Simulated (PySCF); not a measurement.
**C2H5Si2 (SMILES [SiH2]C#C[SiH3]) at UMP2/6-31G**

What is the vertical ionisation energy of C2H5Si2 at UMP2/6-31G? 

The results are computed with PySCF 2.14.0.

## Step 1: The system as given

C2H5Si2 has 9 atoms, charge 0, and is taken as a doublet. SMILES: `[SiH2]C#C[SiH3]`. The shape is that of a PBE0-D4/def2-TZVP optimisation.

Bond lengths: Si1–C2 1.802 Å, C2–C3 1.219 Å, C3–Si4 1.824 Å, Si1–H5 1.483 Å, Si1–H6 1.483 Å, Si4–H7 1.483 Å, Si4–H8 1.483 Å, Si4–H9 1.483 Å. Some angles: Si1–C2–C3 174.7°, C2–C3–Si4 179.2°, C2–Si1–H5 111.6°, C2–Si1–H6 111.6°, C3–Si4–H7 109.4°, C3–Si4–H8 109.1°, C3–Si4–H9 109.1°, H5–Si1–H6 112.7°, H7–Si4–H8 109.7°, H7–Si4–H9 109.7°.

## Step 2: The energy at UMP2/6-31G

File run.py:

```python
# [SiH2]C#C[SiH3]
from pyscf import gto, mp

mol = gto.M(
    atom='''
Si    -0.157414     4.490745    -2.498029
C     -0.043653     1.514427    -0.848487
C      0.239806    -0.461660     0.301789
Si     0.615484    -3.428908     2.015393
H     -0.785181     4.146815    -5.207896
H     -1.853632     6.317732    -1.216984
H     -1.828877    -4.801227     2.046006
H      2.559067    -4.989633     0.733403
H      1.421830    -2.875974     4.642301
''',
    basis='6-31g',
    verbose=3,
    unit='bohr',
    max_memory=1860,
    spin=1,
)

hf = mol.UHF()
hf.conv_tol = 1e-10
hf.kernel()
if not hf.converged:
    hf = hf.newton().run(hf.mo_coeff, hf.mo_occ)

pt = mp.MP2(hf, frozen=12).run()
etot = pt.e_tot
print('E(%s) = %.9f' % ('MP2', etot))
```

Command:

```
$ OMP_NUM_THREADS=1 python run.py
```

What it wrote:

```text
converged SCF energy = -656.277058579536  <S^2> = 0.9400609  2S+1 = 2.1817982
E(UMP2) = -656.537164586666  E_corr = -0.260106007130155
E(SCS-UMP2) = -656.541020873708  E_corr = -0.263962294172285
E(MP2) = -656.537164587
```

It took 1.2 s on 1 thread of Arm Neoverse V2, shared host; peak memory 0.13 GiB.

## Step 3: The singlet cation at the same level

File geometry.xyz:

```xyz
9
C2H5Si2
Si    -0.083300     2.376400    -1.321900
C     -0.023100     0.801400    -0.449000
C      0.126900    -0.244300     0.159700
Si     0.325700    -1.814500     1.066500
H     -0.415500     2.194400    -2.755900
H     -0.980900     3.343200    -0.644000
H     -0.967800    -2.540700     1.082700
H      1.354200    -2.640400     0.388100
H      0.752400    -1.521900     2.456600
```

File calc.py:

```python
from pyscf import gto, scf, mp

molecule = gto.M(
    atom='geometry.xyz',
    basis='6-31g',
    verbose=3,
    max_memory=1860,
    charge=1,
)

mf = scf.RHF(molecule)
mf.conv_tol = 1e-10
mf.kernel()
if not mf.converged:
    mf = mf.newton().run(mf.mo_coeff, mf.mo_occ)

pt = mp.MP2(mf, frozen=12).run()
e_final = pt.e_tot
print('E(%s) = %.9f' % ('MP2', e_final))
```

Command:

```
$ OMP_NUM_THREADS=1 python calc.py
```

What it wrote:

```text
converged SCF energy = -655.98576654389
E(RMP2) = -656.265022367531  E_corr = -0.279255823640664
E(SCS-RMP2) = -656.269886251944  E_corr = -0.284119708054043
E(MP2) = -656.265022368
```

Run time: 1 s. Hardware: 1 thread of Arm Neoverse V2, shared host; peak memory 0.13 GiB.

## Step 4: Results

At UMP2/6-31G, 12 core orbitals frozen:

| quantity | value |
| --- | --- |
| doublet C2H5Si2: total energy | -656.53716 Eh |
| doublet C2H5Si2: dipole moment (Hartree–Fock density) | 0.29 D |
| doublet C2H5Si2: HOMO energy (Hartree–Fock orbitals) (highest over α and β) | -8.84 eV |
| doublet C2H5Si2: LUMO energy (Hartree–Fock orbitals) (lowest over α and β) | 0.95 eV |
| doublet C2H5Si2: correlation energy (12 core orbitals frozen) | -260.1 mEh |
| doublet C2H5Si2: ⟨S²⟩ of the reference determinant | 0.940 |
| singlet cation: total energy | -656.26502 Eh |
| singlet cation: HOMO energy (Hartree–Fock orbitals) | -15.86 eV |
| singlet cation: LUMO energy (Hartree–Fock orbitals) | -6.93 eV |
| singlet cation: HOMO–LUMO gap (Hartree–Fock orbitals) | 8.92 eV |
| singlet cation: correlation energy (12 core orbitals frozen) | -279.3 mEh |
| vertical ionisation energy (to the singlet cation) | 7.405 eV |

**Reading.** The vertical ionisation energy comes to 7.41 eV (171 kcal/mol). Only the singlet of the ionised species was computed; a triplet could lie lower. ⟨S²⟩ (doublet C2H5Si2) is 0.94 where a pure doublet has 0.75: the reference is spin-contaminated. Mulliken charges (doublet C2H5Si2) of the mean-field density run from -0.44 on C2 to +0.97 on Si4; they depend strongly on the basis. Mulliken charges (singlet cation) of the mean-field density run from -0.57 on C2 to +1.20 on Si1.
